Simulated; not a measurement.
This session for vertical spin-state energies of C2H5BClF, SMILES BC(F)CCl with the program's Python interface holds a mistake.

The script reads `c2h5bclf.xyz`:
```text
10

B    -1.23930   -0.85500   -0.27470
C     0.26100   -0.58810   -0.01220
F     0.58420   -1.25820    1.13020
C     0.65640    0.91290    0.13340
Cl    2.33430    1.13130    0.36200
H    -2.04490   -0.62660    0.60390
H    -1.67480   -0.57920   -1.36540
H     0.87670   -0.98930   -0.87090
H     0.04640    1.34520    1.05240
H     0.28310    1.45600   -0.75580
```

Notebook, run cell by cell (the value of a cell's last expression is shown):

**Cell 1**
```python
import dft as az
```

**Cell 2**
```python
geometry = az.Crystal.molecule_from_extxyz("c2h5bclf.xyz")
```

**Cell 3**
```python
base = geometry.calculation()
base = base.basis(gaussian="6-31G*")
base = base.correlation("MP2")
base = base.charge(0.5)
found = {}
for unpaired in [0, 2, 4]:
    summary = base.spin("collinear", total=unpaired).run(threads=1, pin="off").report
    s = unpaired / 2
    found[unpaired] = summary["free_energy_ev"]
    print(f"2S+1 = {unpaired + 1}: E = {found[unpaired]:.5f} eV, <S^2> = {abs(summary['mean_field']['state']['spin_squared']):.3f} (pure state {s * (s + 1):.2f})")
lowest = min(found, key=found.get)
for unpaired, e in found.items():
    print(f"multiplicity {unpaired + 1}: {96.485332 * (e - found[lowest]):.1f} kJ/mol above the lowest")
```
Output:
```text
Traceback (most recent call last):
  File "<cell 3>", line 7, in <module>
    summary = base.spin("collinear", total=unpaired).run(threads=1, pin="off").report
              ~~~~~~~~~~~~~~~~~~~~~~~~~~~~~~~~~~~~~~~~~~^^^^^^^^^^^^^^^^^^^^^^
  ...
dft.RefusalError: invalid value for `total_charge`: a molecule in open space takes a whole number
```

Find the fault and give the corrected session.

The fault: a molecule's charge must be whole. The correction:

```diff
--- before
+++ after
@@
 base = base.correlation("MP2")
-base = base.charge(0.5)
 found = {}
```

Notebook, run cell by cell (the value of a cell's last expression is shown):

(earlier cells as before)

In [3]:
```python
base = geometry.calculation()
base = base.basis(gaussian="6-31G*")
base = base.correlation("MP2")
found = {}
for unpaired in [0, 2, 4]:
    summary = base.spin("collinear", total=unpaired).run(threads=1, pin="off").report
    s = unpaired / 2
    found[unpaired] = summary["free_energy_ev"]
    print(f"2S+1 = {unpaired + 1}: E = {found[unpaired]:.5f} eV, <S^2> = {abs(summary['mean_field']['state']['spin_squared']):.3f} (pure state {s * (s + 1):.2f})")
lowest = min(found, key=found.get)
for unpaired, e in found.items():
    print(f"multiplicity {unpaired + 1}: {96.485332 * (e - found[lowest]):.1f} kJ/mol above the lowest")
```
```text
2S+1 = 1: E = -18036.24186 eV, <S^2> = 0.000 (pure state 0.00)
2S+1 = 3: E = -18031.39407 eV, <S^2> = 2.018 (pure state 2.00)
2S+1 = 5: E = -18023.31855 eV, <S^2> = 6.032 (pure state 6.00)
multiplicity 1: 0.0 kJ/mol above the lowest
multiplicity 3: 467.7 kJ/mol above the lowest
multiplicity 5: 1246.9 kJ/mol above the lowest
```

Caveats:
- Total energies depend on the basis set; only differences at equal settings carry meaning.
- The geometry is a force-field or estimated start, not a minimum of this method, and the basis set is short of its limit. All parts are taken at fixed geometry, without zero-point energy.
- S² is that of the Hartree-Fock reference.
- Hardware and time: 32 s on 1 thread of Arm Neoverse V1 (shared host), peak memory 0.3 GiB.

(Lines on the test bed's own set-up are left out of the output.)
